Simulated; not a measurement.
# B3Ru2: a trial structure relaxed, part 3 of 3

Where does B3Ru2 go from the start given, A-type sesquioxide type (P-3m1, No. 164)?

DFT PBE, scalar-relativistic, plane waves, PAW.

## Step 4: The relaxation

Contents of input.yaml:

```yaml
crystal:
  lattice:
    - [2.9321115961, 0.0, 0.0]
    - [-1.466055798, 2.5392831289, 0.0]
    - [0.0, 0.0, 6.420032199]
  atoms:
    - { symbol: B, position: [0.0, 0.0, 0.0] }
    - { symbol: B, position: [0.3333333333, 0.6666666667, 0.5542250353] }
    - { symbol: B, position: [0.6666666667, 0.3333333333, 0.4457749647] }
    - { symbol: Ru, position: [0.3333333333, 0.6666666667, 0.2188034857] }
    - { symbol: Ru, position: [0.6666666667, 0.3333333333, 0.7811965143] }
basis:
  ecutwfc: 420
kpoints:
  mp_grid: { grid: [12, 12, 6] }
hamiltonian:
  xc: pbe
scf:
  occupations: { method: gaussian, width: 0.1 }
output:
  forces: true
  stress: true
  eigenvalues: true
relax:
  adjacent_minimum: "off"
  f_tol: 0.01
  max_steps: 80
  cell: { stress_tol: 0.05 }
```

The run is started by

```bash
dft run input.yaml --threads 1 --pin off --max-ram 2560MiB --backend cpu --events-out ev --progress --plain --runs-dir out
```

The log of the run:

```text
Warning: RAYON_NUM_THREADS=1 ignored (pool sized by the plan → 1); use --threads N
Engine: dft, x86_64-unknown-linux-gnu
Pseudopotentials: kind: paw
Pseudopotential: B, paw, valence charge 3, recommended cutoff 420 eV (normal), B.paw
Pseudopotential: Ru, paw, valence charge 16, recommended cutoff 420 eV (normal), Ru.paw
Functional definition: PBE
  parameter kappa = 0.804
  parameter beta = 0.06672455060314922
  exchange = pbe_x(kappa = kappa, mu = beta*pi^2/3)
  correlation = pbe_c(beta = beta)
Crystal: 5 atoms, lattice volume = 47.800 Å³
Basis set: ecut = 420 eV, 921 PW (Γ), exchange–correlation on 40×40×90 points (8 copies of the dense FFT grid, shifted against one another)
Bands: 26, of which v1, the nominal top of the filled ones, is band 21 counted from 1 (20 counted from 0)
Symmetry: 12 space group operations
Space group: P-3m1 (ITA 164), of the structure as read, at distance tolerance 3.6e-5 Å
k-points: 100 of 864
Non-local potential: B, projectors of the file, l = 0: 2, l = 1: 2, l = 2: 1
Non-local potential: Ru, projectors of the file, l = 0: 3, l = 1: 2, l = 2: 2, l = 3: 1
PAW form: soft (Blöchl's): semilocal exchange-correlation on the pseudo side does not see the compensation charge
PAW one-centre angular grid: B, 110 points (default); XC on 64 Gauss nodes
PAW one-centre angular grid: Ru, 590 points (default); XC on 64 Gauss nodes
Initial density: superposition of atomic densities (neutral atoms: chi_scale 0, normalization atom), corrected by the library's trained network
Initial wavefunctions: pseudopotential atomic-orbital guess
Functional: x = pbe(κ = 0.804, μ = 0.2195149727645171), c = pbe(β = 0.06672455060314922)
SCF iter   1: F=—  HF=-12225.687871 eV  |F-HF|=—  |Δ(HF+E_count)|=         —  Δρ=1.13e-2  dr2=5.99e-2  ethr=1.77e-3  ⟨swp⟩=5.3  Hψ=10941  notcnv=0
preconditioner: auto → Kerker (q_TF=auto, 2.659 Å⁻¹)  [metal: Δε(μ)=0.031 eV  Ē_g=7.602 eV  σ=0.100 eV  W_gap=0.17  n_scr=10 (ndim 8)  ℏωp=26.9 eV  f_vac=0.000  D(μ)=2.72/eV (n_scr^D=36)]
SCF iter   2: F=—  HF=-12225.679992 eV  |F-HF|=—  |Δ(HF+E_count)|=   7.88e-3  Δρ=5.11e-3  dr2=1.94e-2  ethr=1.46e-4  ⟨swp⟩=1.0  Hψ=3400  notcnv=0
SCF iter   3: F=—  HF=-12225.677156 eV  |F-HF|=—  |Δ(HF+E_count)|=   2.84e-3  Δρ=1.05e-3  dr2=8.93e-4  ethr=4.74e-5  ⟨swp⟩=2.2  Hψ=4309  notcnv=0
SCF iter   4: F=—  HF=-12225.677023 eV  |F-HF|=—  |Δ(HF+E_count)|=   1.33e-4  Δρ=2.12e-4  dr2=3.35e-5  ethr=2.18e-6  ⟨swp⟩=2.4  Hψ=4047  notcnv=0
SCF iter   5: F=—  HF=-12225.677029 eV  |F-HF|=—  |Δ(HF+E_count)|=   6.42e-6  Δρ=7.26e-5  dr2=4.07e-6  ethr=8.17e-8  ⟨swp⟩=2.4  Hψ=3722  notcnv=0
SCF iter   6: F=—  HF=-12225.677029 eV  |F-HF|=—  |Δ(HF+E_count)|=   2.83e-7  Δρ=2.19e-5  dr2=2.07e-7  ethr=9.94e-9  ⟨swp⟩=2.7  Hψ=3826  notcnv=0
SCF iter   7: F=-12225.677029 eV  HF=-12225.677029 eV  |F-HF|=1.83e-9  |Δ(HF+E_count)|=   1.73e-8  Δρ=7.34e-6  dr2=2.26e-8  ethr=2.44e-10  ⟨swp⟩=7.8  Hψ=9545  notcnv=0
the search or the solves at the SCF's close seem to have found levels that the self-consistency loop had missed (the run counts 1). By its estimate they hold under 1e-12 electrons; where the run keeps them, the occupations were computed again with them
SCF 1 converged in 7 iterations: F = -12225.677029 eV  dr2 = 2.26e-8
relax step   1: F+E_penalty+E_count = -12225.67702902 eV  Δ(F+E_penalty+E_count) = +0.000e0 eV  max|allowed force component| = 6.206e-2 eV/Å  Δτ_max = 0.0000 Å  P = +0.251 GPa  Ω = 47.800 Å³  (7 SCF iters, dr2 threshold 1.00e-7 eV, accepted)
Crystal: 5 atoms, lattice volume = 47.914 Å³
Initial density: handed on by an earlier stage of this run
Initial wavefunctions: those handed on with the density
iter 1 solved again at ethr=3.41e-6 eV; its pass at ethr=3.10e-3 eV (dr2=1.40e-3 eV) is discarded
SCF iter   1: F=—  HF=-12225.682362 eV  |F-HF|=—  |Δ(HF+E_count)|=         —  Δρ=1.81e-3  dr2=1.56e-3  ethr=3.41e-6  ⟨swp⟩=2.0  Hψ=14499  notcnv=0
preconditioner: auto → Kerker (q_TF=auto, 2.658 Å⁻¹)  [metal: Δε(μ)=0.015 eV  Ē_g=7.589 eV  σ=0.100 eV  W_gap=0.09  n_scr=22 (ndim 8)  ℏωp=26.8 eV  f_vac=0.000  D(μ)=2.72/eV (n_scr^D=36)]
SCF iter   2: F=—  HF=-12225.682188 eV  |F-HF|=—  |Δ(HF+E_count)|=   1.74e-4  Δρ=1.02e-3  dr2=5.43e-4  ethr=3.41e-6  ⟨swp⟩=1.0  Hψ=2600  notcnv=0
SCF iter   3: F=—  HF=-12225.682098 eV  |F-HF|=—  |Δ(HF+E_count)|=   9.02e-5  Δρ=9.39e-5  dr2=1.17e-5  ethr=1.32e-6  ⟨swp⟩=2.1  Hψ=3659  notcnv=0
SCF iter   4: F=—  HF=-12225.682097 eV  |F-HF|=—  |Δ(HF+E_count)|=   9.15e-7  Δρ=2.14e-5  dr2=6.88e-7  ethr=2.86e-8  ⟨swp⟩=1.4  Hψ=2921  notcnv=0
iter 5 did not close the SCF: its close was put off for the readings that it lacked (scf_convergence_deferred on its scf_iter line)
SCF iter   5: F=-12225.682097 eV  HF=-12225.682097 eV  |F-HF|=2.83e-8  |Δ(HF+E_count)|=   1.08e-7  Δρ=6.57e-6  dr2=4.21e-8  ethr=1.68e-9  ⟨swp⟩=2.4  Hψ=3559  notcnv=0
SCF iter   6: F=-12225.682097 eV  HF=-12225.682097 eV  |F-HF|=3.60e-10  |Δ(HF+E_count)|=   5.46e-9  Δρ=1.86e-6  dr2=1.88e-9  ethr=1.03e-10  ⟨swp⟩=1.8  Hψ=7815  notcnv=0
SCF 2 converged in 6 iterations: F = -12225.682097 eV  dr2 = 1.88e-9
relax step   2: F+E_penalty+E_count = -12225.68209667 eV  Δ(F+E_penalty+E_count) = -5.068e-3 eV  max|allowed force component| = 3.761e-2 eV/Å  Δτ_max = 0.0050 Å  P = -0.010 GPa  Ω = 47.914 Å³  energy of the carried Pulay correction = -1.339e-4 eV  (6 SCF iters, dr2 threshold 5.00e-7 eV, accepted)
Crystal: 5 atoms, lattice volume = 47.919 Å³
iter 1 solved again at ethr=3.74e-7 eV; its pass at ethr=3.10e-3 eV (dr2=1.53e-4 eV) is discarded
SCF iter   1: F=—  HF=-12225.682424 eV  |F-HF|=—  |Δ(HF+E_count)|=         —  Δρ=5.01e-4  dr2=1.22e-4  ethr=3.74e-7  ⟨swp⟩=2.6  Hψ=12563  notcnv=0
preconditioner: auto → Kerker (q_TF=auto, 2.658 Å⁻¹)  [metal: Δε(μ)=0.012 eV  Ē_g=7.595 eV  σ=0.100 eV  W_gap=0.07  n_scr=22 (ndim 8)  ℏωp=26.8 eV  f_vac=0.000  D(μ)=2.76/eV (n_scr^D=36)]
SCF iter   2: F=—  HF=-12225.682410 eV  |F-HF|=—  |Δ(HF+E_count)|=   1.35e-5  Δρ=2.85e-4  dr2=4.41e-5  ethr=2.98e-7  ⟨swp⟩=1.0  Hψ=2600  notcnv=0
SCF iter   3: F=—  HF=-12225.682402 eV  |F-HF|=—  |Δ(HF+E_count)|=   8.05e-6  Δρ=2.84e-5  dr2=1.18e-6  ethr=1.08e-7  ⟨swp⟩=1.4  Hψ=2960  notcnv=0
iter 4 did not close the SCF: its close was put off for the readings that it lacked (scf_convergence_deferred on its scf_iter line)
SCF iter   4: F=-12225.682402 eV  HF=-12225.682402 eV  |F-HF|=1.24e-7  |Δ(HF+E_count)|=   3.39e-7  Δρ=1.03e-5  dr2=1.49e-7  ethr=2.87e-9  ⟨swp⟩=2.0  Hψ=3888  notcnv=0
iter 5 did not close the SCF: its close was put off for the readings that it lacked (scf_convergence_deferred on its scf_iter line)
SCF iter   5: F=-12225.682402 eV  HF=-12225.682402 eV  |F-HF|=2.60e-9  |Δ(HF+E_count)|=   1.74e-8  Δρ=4.21e-6  dr2=7.15e-9  ethr=3.62e-10  ⟨swp⟩=2.1  Hψ=3556  notcnv=0
SCF iter   6: F=-12225.682402 eV  HF=-12225.682402 eV  |F-HF|=3.49e-10  |Δ(HF+E_count)|=   1.06e-9  Δρ=8.25e-7  dr2=7.20e-10  ethr=1.74e-11  ⟨swp⟩=1.8  Hψ=7378  notcnv=0
SCF 3 converged in 6 iterations: F = -12225.682402 eV  dr2 = 7.20e-10
relax step   3: F+E_penalty+E_count = -12225.68240171 eV  Δ(F+E_penalty+E_count) = -3.050e-4 eV  max|allowed force component| = 1.360e-2 eV/Å  Δτ_max = 0.0018 Å  P = +0.075 GPa  Ω = 47.919 Å³  energy of the carried Pulay correction = -1.392e-4 eV  (6 SCF iters, dr2 threshold 5.00e-7 eV, accepted)
Crystal: 5 atoms, lattice volume = 47.935 Å³
iter 1 solved again at ethr=6.08e-8 eV; its pass at ethr=3.10e-3 eV (dr2=2.49e-5 eV) is discarded
SCF iter   1: F=—  HF=-12225.682400 eV  |F-HF|=—  |Δ(HF+E_count)|=         —  Δρ=1.60e-4  dr2=2.44e-5  ethr=6.08e-8  ⟨swp⟩=1.0  Hψ=10323  notcnv=0
preconditioner: auto → Kerker (q_TF=auto, 2.658 Å⁻¹)  [metal: Δε(μ)=0.012 eV  Ē_g=7.593 eV  σ=0.100 eV  W_gap=0.07  n_scr=22 (ndim 8)  ℏωp=26.8 eV  f_vac=0.000  D(μ)=2.77/eV (n_scr^D=36)]
SCF iter   2: F=—  HF=-12225.682399 eV  |F-HF|=—  |Δ(HF+E_count)|=   6.11e-7  Δρ=8.67e-5  dr2=7.96e-6  ethr=5.96e-8  ⟨swp⟩=1.0  Hψ=2600  notcnv=0
SCF iter   3: F=—  HF=-12225.682394 eV  |F-HF|=—  |Δ(HF+E_count)|=   5.13e-6  Δρ=1.21e-5  dr2=1.78e-7  ethr=1.94e-8  ⟨swp⟩=2.1  Hψ=3366  notcnv=0
iter 4 did not close the SCF: its close was put off for the readings that it lacked (scf_convergence_deferred on its scf_iter line)
SCF iter   4: F=-12225.682394 eV  HF=-12225.682394 eV  |F-HF|=8.81e-9  |Δ(HF+E_count)|=   4.10e-8  Δρ=3.31e-6  dr2=1.08e-8  ethr=4.33e-10  ⟨swp⟩=2.0  Hψ=4450  notcnv=0
iter 5 did not close the SCF: its close was put off for the readings that it lacked (scf_convergence_deferred on its scf_iter line)
SCF iter   5: F=-12225.682394 eV  HF=-12225.682394 eV  |F-HF|=6.98e-10  |Δ(HF+E_count)|=   1.22e-9  Δρ=1.09e-6  dr2=9.94e-10  ethr=2.63e-11  ⟨swp⟩=2.4  Hψ=3359  notcnv=0
SCF iter   6: F=-12225.682394 eV  HF=-12225.682394 eV  |F-HF|=1.46e-11  |Δ(HF+E_count)|=  1.64e-10  Δρ=2.23e-7  dr2=3.89e-11  ethr=2.42e-12  ⟨swp⟩=2.0  Hψ=7942  notcnv=0
SCF 4 converged in 6 iterations: F = -12225.682394 eV  dr2 = 3.89e-11
relax step   4: F+E_penalty+E_count = -12225.68239423 eV  Δ(F+E_penalty+E_count) = +7.476e-6 eV  max|allowed force component| = 6.026e-3 eV/Å  Δτ_max = 0.0005 Å  P = -0.018 GPa  Ω = 47.935 Å³  energy of the carried Pulay correction = -1.582e-4 eV  (6 SCF iters, dr2 threshold 2.01e-8 eV, accepted)
Initial wavefunctions: pseudopotential atomic-orbital guess (no wavefunctions were taken with the density)
iter 1 solved again at ethr=3.18e-8 eV; its pass at ethr=3.10e-3 eV (dr2=1.31e-5 eV) is discarded
SCF iter   1: F=—  HF=-12225.682518 eV  |F-HF|=—  |Δ(HF+E_count)|=         —  Δρ=3.96e-5  dr2=1.03e-7  ethr=3.18e-8  ⟨swp⟩=3.7  Hψ=18647  notcnv=0
preconditioner: auto → Kerker (q_TF=auto, 2.658 Å⁻¹)  [metal: Δε(μ)=0.012 eV  Ē_g=7.594 eV  σ=0.100 eV  W_gap=0.07  n_scr=22 (ndim 8)  ℏωp=26.8 eV  f_vac=0.000  D(μ)=2.76/eV (n_scr^D=36)]
SCF iter   2: F=—  HF=-12225.682518 eV  |F-HF|=—  |Δ(HF+E_count)|=   2.98e-7  Δρ=1.94e-5  dr2=2.14e-8  ethr=2.52e-10  ⟨swp⟩=2.2  Hψ=4120  notcnv=0
SCF iter   3: F=—  HF=-12225.682518 eV  |F-HF|=—  |Δ(HF+E_count)|=   8.14e-8  Δρ=2.73e-6  dr2=6.11e-10  ethr=5.22e-11  ⟨swp⟩=2.1  Hψ=4006  notcnv=0
iter 4 did not close the SCF: its close was put off for the readings that it lacked (scf_convergence_deferred on its scf_iter line)
SCF iter   4: F=-12225.682518 eV  HF=-12225.682518 eV  |F-HF|=0.00e0  |Δ(HF+E_count)|=   1.70e-9  Δρ=2.11e-7  dr2=8.80e-12  ethr=1.49e-12  ⟨swp⟩=2.2  Hψ=4144  notcnv=0
iter 5 did not close the SCF: its close was put off for the readings that it lacked (scf_convergence_deferred on its scf_iter line)
SCF iter   5: F=-12225.682518 eV  HF=-12225.682518 eV  |F-HF|=1.82e-12  |Δ(HF+E_count)|=  3.64e-12  Δρ=4.49e-8  dr2=3.78e-13  ethr=1.00e-12  ⟨swp⟩=1.0  Hψ=2600  notcnv=0
iter 6 did not close the SCF: its close was put off for the readings that it lacked (scf_convergence_deferred on its scf_iter line)
SCF iter   6: F=-12225.682518 eV  HF=-12225.682518 eV  |F-HF|=0.00e0  |Δ(HF+E_count)|=    0.00e0  Δρ=9.70e-9  dr2=4.26e-14  ethr=1.00e-12  ⟨swp⟩=1.0  Hψ=2600  notcnv=0
iter 7 did not close the SCF: its close was put off for the readings that it lacked (scf_convergence_deferred on its scf_iter line)
SCF iter   7: F=-12225.682518 eV  HF=-12225.682518 eV  |F-HF|=3.64e-12  |Δ(HF+E_count)|=  3.64e-12  Δρ=2.74e-9  dr2=3.21e-15  ethr=1.00e-12  ⟨swp⟩=1.0  Hψ=2600  notcnv=0
SCF iter   8: F=-12225.682518 eV  HF=-12225.682518 eV  |F-HF|=1.82e-12  |Δ(HF+E_count)|=    0.00e0  Δρ=9.25e-10  dr2=8.06e-16  ethr=1.00e-12  ⟨swp⟩=1.8  Hψ=5782  notcnv=0
SCF 5 converged in 8 iterations: F = -12225.682518 eV  dr2 = 8.06e-16
relax step   5: F+E_penalty+E_count = -12225.68251765 eV  Δ(F+E_penalty+E_count) = -1.234e-4 eV  max|allowed force component| = 6.030e-3 eV/Å  Δτ_max = 0.0000 Å  P = -0.015 GPa  Ω = 47.935 Å³  stress off target by 2.34e-2 GPa  SCF on the basis re-selected at this cell (its energy is not comparable with the rows above)  (8 SCF iters)
basis re-selected at this cell: Δ(F+E_penalty+E_count) = -1.234e-4 eV, ΔP = +0.004 GPa vs the last step (what re-selecting the basis moved, of the pressure what is left beyond the Pulay correction that the steps carried, after the strain that the cell walked since its last selection, with what the two solves' SCF thresholds leave and, on support functions, any second-order correction that the steps lacked; it is no measure of the basis error at this ecutwfc). This SCF's stress stands 2.34e-2 GPa from its target on what of the cell is left free (relax.cell.stress_tol is 5.00e-2 GPa) and its largest allowed force component is 6.03e-3 eV/Å (relax.f_tol is 1.00e-2 eV/Å): within both
SCF converged after 8 iterations
Free energy (F): -12225.682518 eV
Harris-Foulkes:  -12225.682518 eV  (|F-HF|=1.82e-12)
Internal energy: -12225.668708 eV  (E = F + TS)
E sigma→0 (E₀):  -12225.675613 eV
Entropy (-TS):   -0.013809 eV (-2.762 meV/atom)
Fermi energy:    18.041598 eV
--- Per-component energies (eV) ---
  E_band       = -192.233813
  E_kinetic    = 1173.122871
  E_local      = -3284.303174  (includes V_loc(G=0)·N_el)
  E_nonlocal   = 722.136547
  E_hartree    = 1120.848193
  E_xc         = -477.850468
  E_vxc        = -593.498678  (∫ρ·V_xc dr)
  E_paw        = -7157.471178  (= ΣΔE_a)
  E_vpaw       = -451.387337  (= ΣTr[D̂ρ^β])
  E_aug_tail   = -0.000427  (compensation charges beyond the density's cutoff)
  E_ewald      = -4322.151073
  E_smearing   = -0.013809  (= −TS)
  E_closure    = -0.000000  (closes the sum)
  Σ components = -12225.682518   (vs F -12225.682518, Δ=0.00e0)
--- Forces (eV/Å), atoms counted from 1 ---
  atom   1  B      0.00000000     0.00000000     0.00000000
  atom   2  B     -0.00000000    -0.00000000     0.00602988
  atom   3  B      0.00000000     0.00000000    -0.00602988
  atom   4  Ru    -0.00000000     0.00000000     0.00135854
  atom   5  Ru    -0.00000000    -0.00000000    -0.00135854
  max |Σ_I F_I| component: 1.52e-18 eV/Å
--- Stress (GPa, compression-positive) ---
       -0.023413       0.000000      -0.000000
        0.000000      -0.023413       0.000000
       -0.000000      -0.000000       0.003079
  P = ⅓ Tr σ = -0.0146 GPa (-0.146 kbar)
--- Band table (eV; the first three rows and the last of 100) ---
  k-point 0: bands = ["-55.1684", "-55.1605", "-25.4310", "-25.3266", "-24.9565", "-24.9565", "-24.9486", "-24.9486", "4.7654", "8.4691", "10.0200", "13.1502", "14.2229", "14.2655", "14.2655", "14.6107", "14.6107", "15.8087", "15.8087", "16.7124", "16.7124", "19.2258", "20.6771", "20.6771", "22.6984", "23.3277"]
  k-point 1: bands = ["-55.1683", "-55.1606", "-25.4283", "-25.3294", "-24.9563", "-24.9563", "-24.9488", "-24.9488", "4.8315", "8.1121", "10.3817", "13.0683", "14.0855", "14.0855", "14.2954", "14.8358", "14.8358", "15.8422", "15.8422", "16.6959", "16.6959", "19.1926", "20.3774", "20.3774", "22.6861", "23.7160"]
  k-point 2: bands = ["-55.1682", "-55.1607", "-25.4223", "-25.3356", "-24.9558", "-24.9558", "-24.9493", "-24.9493", "4.9840", "7.5758", "10.9287", "12.8980", "13.9008", "13.9008", "14.4294", "15.0797", "15.0797", "16.0143", "16.0143", "16.5912", "16.5912", "19.1223", "19.9032", "19.9032", "22.6595", "24.4479"]
  k-point 99: bands = ["-55.1231", "-55.1231", "-25.3244", "-25.3244", "-25.1989", "-25.1834", "-25.1834", "-25.1802", "9.4151", "9.4151", "10.3252", "10.8763", "12.8359", "12.8359", "13.5077", "13.7590", "13.7590", "14.8290", "17.4243", "17.4243", "18.5648", "19.4760", "19.4760", "20.2104", "23.2110", "23.2110"]
--- Relaxed structure (4 steps of the walk, 4 accepted, 1 SCFs on fresh bases) ---
  F+E_penalty+E_count = -12225.68251765 eV   max|allowed force component| = 6.030e-3 eV/Å   (the final SCF, on the basis selected at the relaxed cell)
  cell:  # Å, volume = 47.9347 Å³
    - [2.949256946467346, -2.9036278423331186e-11, 9.128570723405331e-33]
    - [-1.4746284732085266, 2.554131437942962, -1.2469859508258904e-32]
    - [1.998754687683211e-32, -1.998754687683211e-32, 6.363471442812168]
  atoms:
    - { symbol: B, position: [-9.400656589598647e-35, -1.832930974163518e-35, 1.6887799607210423e-21] }
    - { symbol: B, position: [0.33333333333333337, 0.6666666666666666, 0.5550406931681762] }
    - { symbol: B, position: [0.6666666666666669, 0.33333333333333337, 0.44495930683182405] }
    - { symbol: Ru, position: [0.33333333333333337, 0.6666666666666666, 0.2177989258375989] }
    - { symbol: Ru, position: [0.6666666666666669, 0.33333333333333337, 0.7822010741624011] }
```

Wall time 34 s (1 thread of Intel Xeon Platinum 8259CL at 2.50GHz (Skylake/Cascade Lake), shared host); peak memory 0.46 GiB.

The steps of the relaxation:

| step | E - E(step 1) (eV/cell) | largest force component (eV/Å) | pressure (GPa) | volume (Å³) |
| --- | --- | --- | --- | --- |
| 1 | 0.0000 | 0.0621 | 0.25 | 47.80 |
| 2 | -0.0051 | 0.0376 | -0.01 | 47.91 |
| 3 | -0.0054 | 0.0136 | 0.08 | 47.92 |
| 4 | -0.0054 | 0.0060 | -0.02 | 47.93 |
| 5 | -0.0055 | 0.0060 | -0.01 | 47.93 |

Step 1 is the start. Step 5 repeats the geometry before it on a plane-wave basis chosen anew for that cell, so its energy need not be comparable with the rows above.

|  | before | after | change |
| --- | --- | --- | --- |
| a (Å) | 2.932 | 2.949 | +0.6 % |
| b (Å) | 2.932 | 2.949 | +0.6 % |
| c (Å) | 6.420 | 6.363 | -0.9 % |
| volume (Å³/atom) | 9.56 | 9.59 | +0.3 % |
| shortest distance (Å) | 1.830 | 1.841 | +0.6 % |
| space group (0.01 Å) | P-3m1 | P-3m1 | same |

The run keeps the 12 symmetry operations of the start, so it could not have lowered the symmetry.

## Step 5: Results

This closing draws on all 3 parts. Changes of volume or cell count from the first structure of part 1.

Formation energies count from the elements, computed with the same settings in runs not shown here.

| quantity | value |
| --- | --- |
| cell | a = 2.949 Å, b = 2.949 Å, c = 6.363 Å, α = 90.00°, β = 90.00°, γ = 120.00° |
| space group | P-3m1 (No. 164) |
| volume | 9.59 Å³/atom |
| gap on the mesh | none (metal) |
| formation energy from the elements | -0.110 eV/atom |

What this shows: The space group stayed P-3m1, and from the first guess the volume went from 9.27 to 9.59 Å³/atom. With -0.11 eV/atom it lies under the elements, which doesn't yet make it stable against other compounds of them.
